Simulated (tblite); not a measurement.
# C3H16AlF3Ge5O: the cost of one run

Programs: tblite 0.8.0 and PySCF 2.14.0. All values are calculated, for the isolated system unless a continuum is named. Atoms count from 0, parts from 1.

## 1. Starting point

29 atoms, charge 0, multiplicity 1; geometry: rigid parts in contact. Parts: 1 = atoms 0–23, `[CH3][Al]([CH3])[O][GeH]1[GeH2][GeH2][GeH2][GeH2]1`, charge 0; 2 = atoms 24–28, `FC(F)F`, charge 0.

## 2. Docking the parts with GFN2-xTB

The job: settings as JSON, then the geometry in Å.

```
{"job": {"kind": "dock", "xc": "GFN2-xTB", "basis": "xTB"}, "charge": 0, "multiplicity": 1, "parts": [{"atoms": "0-23", "charge": 0, "multiplicity": 1}, {"atoms": "24-28", "charge": 0, "multiplicity": 1}]}
Ge    -0.934734     1.651257     1.824178
Ge     1.316571     1.028323     2.443390
Ge     1.549627    -1.356788     2.122420
Ge    -0.581354    -2.233365     1.403301
Ge    -1.888022    -0.301241     0.739892
O     -1.500471    -0.070971    -0.961508
Al    -0.428901     0.247616    -2.215080
C      1.386835     0.775747    -1.553040
C     -1.176567     0.004477    -4.037677
H     -0.945436     2.880032     0.933296
H     -1.693418     2.128091     3.051384
H      1.623485     1.394139     3.884540
H      2.384327     1.807828     1.699477
H      2.049008    -2.038027     3.383396
H      2.656263    -1.693112     1.139439
H     -0.428479    -3.255412     0.293304
H     -1.223058    -3.044711     2.515080
H     -3.423362    -0.433370     0.735946
H      1.324454     1.676778    -0.927759
H      2.111257     0.981732    -2.342663
H      1.819715    -0.007843    -0.916076
H     -0.476689     0.337586    -4.805711
H     -2.107383     0.564476    -4.167563
H     -1.413669    -1.043241    -4.241966
F     -4.534407    -0.990823     3.982411
C     -3.528920    -0.218431     3.588363
F     -2.457241    -0.982339     3.412517
F     -3.267644     0.654878     4.553835
H     -3.787932     0.306068     2.652120
```

Level: GFN2-xTB search for minima from random contacts, gas phase.

The run is started by

```console
OMP_NUM_THREADS=1 python cluster_run.py task.json out
```

The driver reads the jobs from task.json and runs them one after another.

**Question.** How long does this first job take on 1 thread of AMD EPYC 9R45, shared host?

About 59 s.
